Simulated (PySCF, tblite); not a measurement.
# CCl2OSi, a complex of two parts as drawn: infrared bands, interaction energy, NMR shifts, electronic excitations and K edges, part 2 of 4

tblite 0.8.0 and PySCF 2.14.0. Atoms count from 0, parts from 1.

## Step 5: NMR shieldings: PBE0/pcSseg-1

The job: settings as JSON, then the geometry in Å.

```
{"job": {"kind": "nmr", "xc": "PBE0", "basis": "pcSseg-1"}, "charge": 0, "multiplicity": 1, "parts": [{"atoms": "0-2", "charge": 0, "multiplicity": 1}, {"atoms": "3-4", "charge": 0, "multiplicity": 1}]}
Cl     1.275557    -1.056823     0.847421
Si    -0.703735    -1.393590     0.554213
Cl    -1.389205     1.552386     0.612015
C     -1.413197     0.044749     1.641865
O     -1.963768     0.073790     2.685703
```

With the program's defaults for keys left out, this is: GIAO PBE0/pcSseg-1 NMR shielding, non-relativistic, gas phase.

The log of the run:

```text
coarse grid: 7048 points
cycle   1  E = -1322.4458343792  dE =  6.583e-01  |g| = 7.841e-01  |ddm| = 2.412e+00
cycle   2  E = -1321.8233360893  dE =  6.225e-01  |g| = 1.921e+00  |ddm| = 1.793e+00
cycle   3  E = -1322.5685412646  dE = -7.452e-01  |g| = 2.038e-01  |ddm| = 1.360e+00
cycle   4  E = -1322.5774132363  dE = -8.872e-03  |g| = 1.076e-01  |ddm| = 3.438e-01
cycle   5  E = -1322.5803268840  dE = -2.914e-03  |g| = 1.419e-02  |ddm| = 1.159e-01
cycle   6  E = -1322.5803723945  dE = -4.551e-05  |g| = 6.059e-03  |ddm| = 2.167e-02
cycle   7  E = -1322.5803828169  dE = -1.042e-05  |g| = 9.637e-04  |ddm| = 7.884e-03
cycle   8  E = -1322.5803831449  dE = -3.280e-07  |g| = 4.284e-04  |ddm| = 1.941e-03
final grid: 57840 points
cycle   9  E = -1322.6175542928  dE = -4.612e-06  |g| = 1.033e-02  |ddm| = 1.205e-02
cycle  10  E = -1322.6174822182  dE =  7.207e-05  |g| = 2.203e-02  |ddm| = 1.848e-02
cycle  11  E = -1322.6175718635  dE = -8.965e-05  |g| = 1.091e-03  |ddm| = 1.381e-02
cycle  12  E = -1322.6175720524  dE = -1.889e-07  |g| = 2.647e-04  |ddm| = 1.076e-03
cycle  13  E = -1322.6175720703  dE = -1.792e-08  |g| = 4.985e-05  |ddm| = 3.062e-04
cycle  14  E = -1322.6175720709  dE = -6.016e-10  |g| = 1.692e-05  |ddm| = 6.683e-05
converged SCF energy = -1322.6175720709

GIAO shielding tensors (ppm)
atom      isotropic    diamagn.    paramagn.     s11        s22        s33       span
  0 Cl     511.742    1147.577    -635.836   -177.552    700.072   1012.705   1190.257
  1 Si      75.675     873.063    -797.388   -437.998    312.878    352.145    790.142
  2 Cl     484.778    1146.940    -662.162    -83.391    686.803    850.921    934.311
  3 C      -13.701     257.709    -271.410   -135.770     26.616     68.052    203.822
  4 O     -318.350     394.044    -712.395   -795.701   -415.338    255.988   1051.689

== part 1 alone, relaxed ==
coarse grid: 4872 points
cycle   1  E = -1209.4272371126  dE =  2.161e-01  |g| = 3.431e-01  |ddm| = 1.783e+00
cycle   2  E = -1209.3937467086  dE =  3.349e-02  |g| = 5.003e-01  |ddm| = 9.547e-01
cycle   3  E = -1209.4656441074  dE = -7.190e-02  |g| = 1.419e-02  |ddm| = 5.405e-01
cycle   4  E = -1209.4656789455  dE = -3.484e-05  |g| = 4.899e-03  |ddm| = 1.933e-02
cycle   5  E = -1209.4656854959  dE = -6.550e-06  |g| = 1.318e-03  |ddm| = 7.047e-03
final grid: 35424 points
cycle   6  E = -1209.4802049137  dE = -1.302e-05  |g| = 3.313e-03  |ddm| = 6.635e-03
cycle   7  E = -1209.4802047805  dE =  1.331e-07  |g| = 2.279e-03  |ddm| = 3.640e-03
cycle   8  E = -1209.4802056907  dE = -9.102e-07  |g| = 6.870e-04  |ddm| = 2.765e-03
cycle   9  E = -1209.4802058305  dE = -1.398e-07  |g| = 3.224e-05  |ddm| = 8.056e-04
cycle  10  E = -1209.4802058307  dE = -1.685e-10  |g| = 9.065e-06  |ddm| = 4.237e-05
converged SCF energy = -1209.4802058307

GIAO shielding tensors (ppm)
atom      isotropic    diamagn.    paramagn.     s11        s22        s33       span
  0 Cl     413.036    1148.388    -735.352   -215.928    701.633    753.404    969.332
  1 Si      57.627     873.623    -815.996   -358.254    241.362    289.773    648.028
  2 Cl     413.037    1148.388    -735.351   -215.924    701.637    753.398    969.322

== part 2 alone, relaxed ==
coarse grid: 2176 points
cycle   1  E = -113.1004375038  dE =  1.930e-01  |g| = 5.328e-01  |ddm| = 1.356e+00
cycle   2  E = -112.8647026277  dE =  2.357e-01  |g| = 1.252e+00  |ddm| = 7.090e-01
cycle   3  E = -113.1520938472  dE = -2.874e-01  |g| = 2.206e-02  |ddm| = 5.253e-01
cycle   4  E = -113.1522029521  dE = -1.091e-04  |g| = 6.800e-03  |ddm| = 3.207e-02
cycle   5  E = -113.1522133458  dE = -1.039e-05  |g| = 1.101e-03  |ddm| = 6.662e-03
cycle   6  E = -113.1522135585  dE = -2.127e-07  |g| = 1.365e-04  |ddm| = 6.558e-04
final grid: 22416 points
cycle   7  E = -113.1762183339  dE =  1.255e-05  |g| = 1.147e-02  |ddm| = 9.771e-03
cycle   8  E = -113.1761317443  dE =  8.659e-05  |g| = 2.482e-02  |ddm| = 1.495e-02
cycle   9  E = -113.1762414549  dE = -1.097e-04  |g| = 1.289e-04  |ddm| = 1.048e-02
cycle  10  E = -113.1762414586  dE = -3.674e-09  |g| = 3.600e-05  |ddm| = 1.093e-04
cycle  11  E = -113.1762414589  dE = -2.682e-10  |g| = 7.445e-06  |ddm| = 2.999e-05
converged SCF energy = -113.1762414589

GIAO shielding tensors (ppm)
atom      isotropic    diamagn.    paramagn.     s11        s22        s33       span
  0 C      -17.215     256.655    -273.870   -162.315   -162.315    272.984    435.299
  1 O      -88.177     401.076    -489.253   -337.434   -337.434    410.336    747.770
```

Wall time 5.4 s (1 thread of AMD EPYC 9R45, shared host); peak memory 0.52 GiB.

Shifts follow as δ = σ(reference) − σ, with reference shieldings (ppm) from runs at the same level and on the same kind of geometry: ¹³C TMS 186.9, ²⁹Si TMS 349.2, ¹⁷O H2O 336.1, ³⁵Cl HCl 950. The references are single molecules in the gas phase, so shifts against H2O, NH3, PH3, H3PO4 or CFCl3 are not on the usual liquid scales and can be off by tens of ppm. Each atom is listed at this fixed geometry, with no averaging over motion; a spectrum would average atoms that exchange fast.

```
atoms  σ (ppm)  δ (ppm)
   C3    -13.7    200.6
  Cl2      485      465
  Cl0      512      438
  Si1     75.7    273.5
   O4   -318.4    654.4
```

Charges from the same density, by scheme (e):

```
atoms  Mulliken    IAO  Hirshfeld  ESP fit
  Cl0     -0.26  -0.22      -0.09    -0.06
  Si1      0.64   0.55       0.29     0.12
  Cl2     -0.15  -0.13      -0.09    -0.18
   C3      0.02   0.11       0.07     0.42
   O4     -0.26  -0.30      -0.18    -0.30
```

Mayer bond orders: Cl0–Si1 1.06, C3–O4 2.05, Si1–C3 0.70, Cl2–C3 0.85.

## Step 6: TDDFT and polarisability: PBE0/def2-SVPD

The job: settings as JSON, then the geometry in Å.

```
{"job": {"kind": "uv", "xc": "PBE0", "basis": "def2-SVPD", "nstates": 6, "ntriplets": 2, "ip": false}, "charge": 0, "multiplicity": 1, "parts": [{"atoms": "0-2", "charge": 0, "multiplicity": 1}, {"atoms": "3-4", "charge": 0, "multiplicity": 1}]}
Cl     1.275557    -1.056823     0.847421
Si    -0.703735    -1.393590     0.554213
Cl    -1.389205     1.552386     0.612015
C     -1.413197     0.044749     1.641865
O     -1.963768     0.073790     2.685703
```

Level: TDDFT PBE0/def2-SVPD, vertical, gas phase, core orbitals frozen in the response.

The log of the run:

```text
coarse grid: 7048 points
cycle   1  E = -1321.9637327122  dE =  6.148e-01  |g| = 7.382e-01  |ddm| = 3.313e+00
cycle   2  E = -1321.3870375294  dE =  5.767e-01  |g| = 1.835e+00  |ddm| = 2.280e+00
cycle   3  E = -1322.0784635020  dE = -6.914e-01  |g| = 1.760e-01  |ddm| = 1.581e+00
cycle   4  E = -1322.0855224226  dE = -7.059e-03  |g| = 9.526e-02  |ddm| = 3.579e-01
cycle   5  E = -1322.0880621640  dE = -2.540e-03  |g| = 1.410e-02  |ddm| = 1.329e-01
cycle   6  E = -1322.0881155937  dE = -5.343e-05  |g| = 4.877e-03  |ddm| = 2.611e-02
cycle   7  E = -1322.0881228337  dE = -7.240e-06  |g| = 1.013e-03  |ddm| = 8.446e-03
final grid: 57840 points
cycle   8  E = -1322.2355397995  dE =  6.667e-06  |g| = 1.031e-02  |ddm| = 3.026e-02
cycle   9  E = -1322.2354582414  dE =  8.156e-05  |g| = 2.288e-02  |ddm| = 2.494e-02
cycle  10  E = -1322.2355601018  dE = -1.019e-04  |g| = 9.319e-04  |ddm| = 1.761e-02
cycle  11  E = -1322.2355603568  dE = -2.550e-07  |g| = 9.841e-05  |ddm| = 1.419e-03
cycle  12  E = -1322.2355603597  dE = -2.864e-09  |g| = 2.886e-05  |ddm| = 2.131e-04
cycle  13  E = -1322.2355603599  dE = -2.642e-10  |g| = 1.027e-05  |ddm| = 7.497e-05
converged SCF energy = -1322.2355603599

Static polarisability (au): isotropic 73.666, principal 61.582 71.817 87.599

Singlet excitations
state   eV       nm        f      main configurations
  1   2.8217    439.4   0.00699   H->L 0.99
  2   3.8269    324.0   0.01406   H->L+1 0.93
  3   4.7483    261.1   0.00886   H-1->L 0.96
  4   4.9929    248.3   0.01315   H-2->L 0.53, H-3->L 0.44
  5   5.1012    243.0   0.01654   H-3->L 0.53, H-2->L 0.39
  6   5.5455    223.6   0.02623   H-1->L+1 0.81

Triplet excitations (Tamm-Dancoff, eV): 1.7419 3.0822

== part 1 alone, relaxed ==
coarse grid: 4872 points
cycle   1  E = -1209.0078139970  dE =  1.862e-01  |g| = 3.078e-01  |ddm| = 1.865e+00
cycle   2  E = -1208.9779548765  dE =  2.986e-02  |g| = 4.437e-01  |ddm| = 9.821e-01
cycle   3  E = -1209.0406802361  dE = -6.273e-02  |g| = 1.517e-02  |ddm| = 5.408e-01
cycle   4  E = -1209.0407380442  dE = -5.781e-05  |g| = 6.495e-03  |ddm| = 2.431e-02
cycle   5  E = -1209.0407508466  dE = -1.280e-05  |g| = 7.936e-04  |ddm| = 9.629e-03
cycle   6  E = -1209.0407510588  dE = -2.122e-07  |g| = 1.962e-04  |ddm| = 1.533e-03
final grid: 35424 points
cycle   7  E = -1209.1660387916  dE = -4.251e-06  |g| = 1.454e-03  |ddm| = 9.836e-03
cycle   8  E = -1209.1660387677  dE =  2.394e-08  |g| = 1.488e-03  |ddm| = 4.036e-03
cycle   9  E = -1209.1660393837  dE = -6.160e-07  |g| = 1.940e-04  |ddm| = 1.954e-03
cycle  10  E = -1209.1660393967  dE = -1.303e-08  |g| = 2.752e-05  |ddm| = 2.848e-04
cycle  11  E = -1209.1660393969  dE = -2.251e-10  |g| = 6.882e-06  |ddm| = 4.155e-05
converged SCF energy = -1209.1660393969

Static polarisability (au): isotropic 56.656, principal 44.634 55.970 69.365

Singlet excitations
state   eV       nm        f      main configurations
  1   3.8477    322.2   0.03029   H->L 0.99
  2   4.9627    249.8   0.00000   H-1->L 1.00
  3   5.8769    211.0   0.01694   H-2->L 0.89, H->L+1 0.09
  4   6.4521    192.2   0.00870   H-4->L 0.99
  5   6.6364    186.8   0.03925   H->L+2 0.54, H-3->L 0.44
  6   6.9781    177.7   0.32823   H->L+1 0.84

Triplet excitations (Tamm-Dancoff, eV): 2.2405 4.8095

== part 2 alone, relaxed ==
coarse grid: 2176 points
cycle   1  E = -113.0297515182  dE =  1.870e-01  |g| = 5.026e-01  |ddm| = 1.592e+00
cycle   2  E = -112.8047325405  dE =  2.250e-01  |g| = 1.204e+00  |ddm| = 9.075e-01
cycle   3  E = -113.0784584419  dE = -2.737e-01  |g| = 1.433e-02  |ddm| = 6.574e-01
cycle   4  E = -113.0785049780  dE = -4.654e-05  |g| = 4.738e-03  |ddm| = 2.510e-02
cycle   5  E = -113.0785101310  dE = -5.153e-06  |g| = 5.917e-04  |ddm| = 5.429e-03
final grid: 22416 points
cycle   6  E = -113.1022771999  dE =  1.251e-05  |g| = 1.132e-02  |ddm| = 1.391e-02
cycle   7  E = -113.1021878672  dE =  8.933e-05  |g| = 2.462e-02  |ddm| = 1.919e-02
cycle   8  E = -113.1023008542  dE = -1.130e-04  |g| = 2.109e-04  |ddm| = 1.340e-02
cycle   9  E = -113.1023008652  dE = -1.100e-08  |g| = 3.858e-05  |ddm| = 2.737e-04
cycle  10  E = -113.1023008655  dE = -3.384e-10  |g| = 7.290e-06  |ddm| = 3.828e-05
converged SCF energy = -113.1023008655

Static polarisability (au): isotropic 12.858, principal 11.770 11.770 15.032

Singlet excitations
state   eV       nm        f      main configurations
  1   8.4910    146.0   0.07928   H->L+1 0.97
  2   8.4910    146.0   0.07928   H->L 0.97
  3   9.8703    125.6   0.00000   H-1->L 0.50, H-2->L+1 0.50
  4  10.3033    120.3   0.00000   H-1->L+1 0.50, H-2->L 0.50
  5  10.3033    120.3   0.00000   H-2->L+1 0.50, H-1->L 0.50
  6  11.5973    106.9   0.00219   H->L+2 0.96

Triplet excitations (Tamm-Dancoff, eV): 5.8715 5.8715
```

Run time: 4.3 s. Hardware: 1 thread of AMD EPYC 9R45, shared host; peak memory 0.58 GiB.

The orbitals next to the gap, with their largest atomic shares:

```csv
orbital,eV,atoms
HOMO−3,-9.69,"Cl2 72 %, O4 14 %, C3 9 %"
HOMO−2,-9.60,"Cl2 66 %, C3 11 %, Cl0 10 %"
HOMO−1,-9.37,"Cl2 33 %, O4 30 %, Si1 19 %"
HOMO,-7.54,"Si1 42 %, O4 16 %, Cl2 15 %"
LUMO,-3.46,"Si1 63 %, Cl0 17 %, C3 9 %"
LUMO+1,-2.20,"C3 35 %, O4 27 %, Si1 19 %"
LUMO+2,-0.19,"Cl2 33 %, Si1 29 %, C3 23 %"
```

With each of the 6 states as a Gaussian band of 0.4 eV half-width at 1/e, the curve within the window shown has maxima at 439 nm (ε 280), 324 nm (ε 570), 240 nm (ε 1,600) L/(mol cm). Beyond the last state computed it falls off for lack of states. The curve at chosen wavelengths:

```
 nm  ε (L/mol/cm)
212           632
226          1436
240          1646
253          1411
267           775
281           342
295           307
309           474
322           570
336           508
350           353
364           221
378           164
391           171
405           213
419           257
433           282
447           279
460           256
474           217
488           172
502           130
516            94
529            68
543            46
557            31
```

Ground-state properties from the same run:

| property | computed |
| --- | --- |
| dipole moment (D) | 2.00 |
| polarisability (Å³) | 10.92 |
| HOMO–LUMO gap (eV) | 4.09 |
| −ε(HOMO) (eV) | 7.54 |

## Step 7: K-edge absorption: BHandHLYP/def2-SVPD+aug-pcX-1

The job: settings as JSON, then the geometry in Å.

```
{"job": {"kind": "xas", "xc": "BHandHLYP", "basis": {"default": "aug-pcX-1", "H": "pcseg-1", "Cl": "def2-SVPD", "Si": "def2-SVPD"}}, "charge": 0, "multiplicity": 1, "parts": [{"atoms": "0-2", "charge": 0, "multiplicity": 1}, {"atoms": "3-4", "charge": 0, "multiplicity": 1}]}
Cl     1.275557    -1.056823     0.847421
Si    -0.703735    -1.393590     0.554213
Cl    -1.389205     1.552386     0.612015
C     -1.413197     0.044749     1.641865
O     -1.963768     0.073790     2.685703
```

Level: core-valence-separated TDA BHandHLYP/aug-pcX-1 H:pcseg-1 Cl:def2-SVPD Si:def2-SVPD, K edges, non-relativistic, gas phase.

The log of the run:

```text
coarse grid: 7048 points
cycle   1  E = -1322.5439733881  dE =  6.427e-01  |g| = 7.830e-01  |ddm| = 2.565e+00
cycle   2  E = -1322.3327123835  dE =  2.113e-01  |g| = 1.363e+00  |ddm| = 1.522e+00
cycle   3  E = -1322.6817243104  dE = -3.490e-01  |g| = 1.065e-01  |ddm| = 9.123e-01
cycle   4  E = -1322.6844501013  dE = -2.726e-03  |g| = 5.627e-02  |ddm| = 2.022e-01
cycle   5  E = -1322.6853219772  dE = -8.719e-04  |g| = 9.115e-03  |ddm| = 7.055e-02
cycle   6  E = -1322.6853590304  dE = -3.705e-05  |g| = 3.866e-03  |ddm| = 2.067e-02
cycle   7  E = -1322.6853669760  dE = -7.946e-06  |g| = 1.066e-03  |ddm| = 8.067e-03
final grid: 57840 points
cycle   8  E = -1322.7828393129  dE = -2.810e-05  |g| = 2.278e-03  |ddm| = 1.425e-02
cycle   9  E = -1322.7828391966  dE =  1.163e-07  |g| = 2.380e-03  |ddm| = 4.290e-03
cycle  10  E = -1322.7828404347  dE = -1.238e-06  |g| = 4.225e-04  |ddm| = 2.271e-03
cycle  11  E = -1322.7828404695  dE = -3.475e-08  |g| = 2.885e-04  |ddm| = 5.116e-04
cycle  12  E = -1322.7828404889  dE = -1.942e-08  |g| = 5.762e-05  |ddm| = 3.147e-04
cycle  13  E = -1322.7828404913  dE = -2.464e-09  |g| = 2.307e-05  |ddm| = 1.467e-04
cycle  14  E = -1322.7828404918  dE = -4.238e-10  |g| = 3.762e-06  |ddm| = 7.934e-05
converged SCF energy = -1322.7828404918

C K edge
   eV          f      from atoms
  283.741   0.07673   C3
  286.359   0.01680   C3
  287.081   0.05344   C3
  289.638   0.02261   C3
  290.042   0.01832   C3
  290.734   0.00253   C3
  291.838   0.00020   C3
  292.072   0.00043   C3

O K edge
   eV          f      from atoms
  528.895   0.04919   O4
  531.932   0.00501   O4
  534.090   0.01285   O4
  535.051   0.00050   O4
  535.603   0.00048   O4
  536.162   0.00646   O4
  536.496   0.00359   O4
  536.767   0.00327   O4

== part 2 alone, relaxed ==
coarse grid: 2176 points
cycle   1  E = -113.1743676520  dE =  1.580e-01  |g| = 5.365e-01  |ddm| = 1.243e+00
cycle   2  E = -113.0773582419  dE =  9.701e-02  |g| = 9.328e-01  |ddm| = 6.064e-01
cycle   3  E = -113.2289553921  dE = -1.516e-01  |g| = 1.847e-02  |ddm| = 3.905e-01
cycle   4  E = -113.2290256894  dE = -7.030e-05  |g| = 6.062e-03  |ddm| = 2.516e-02
cycle   5  E = -113.2290321815  dE = -6.492e-06  |g| = 8.331e-04  |ddm| = 4.063e-03
final grid: 22416 points
cycle   6  E = -113.2458721056  dE = -2.602e-05  |g| = 2.510e-03  |ddm| = 4.990e-03
cycle   7  E = -113.2458707225  dE =  1.383e-06  |g| = 3.780e-03  |ddm| = 2.584e-03
cycle   8  E = -113.2458731183  dE = -2.396e-06  |g| = 1.288e-04  |ddm| = 1.597e-03
cycle   9  E = -113.2458731223  dE = -3.983e-09  |g| = 3.888e-05  |ddm| = 1.092e-04
cycle  10  E = -113.2458731226  dE = -2.818e-10  |g| = 1.623e-05  |ddm| = 3.057e-05
converged SCF energy = -113.2458731226

C K edge
   eV          f      from atoms
  283.445   0.08858   C0
  283.445   0.08857   C0
  289.749   0.00744   C0
  290.545   0.00651   C0
  290.545   0.00651   C0
  290.548   0.00048   C0
  293.013   0.00078   C0
  293.592   0.00000   C0

O K edge
   eV          f      from atoms
  531.565   0.04613   O1
  531.565   0.04613   O1
  536.610   0.00214   O1
  538.011   0.00030   O1
  538.011   0.00030   O1
  538.331   0.00107   O1
  539.731   0.00555   O1
  540.012   0.00571   O1
```

It took 2.9 s on 1 thread of AMD EPYC 9R45, shared host; peak memory 0.63 GiB.

[end of part 2 of 4]
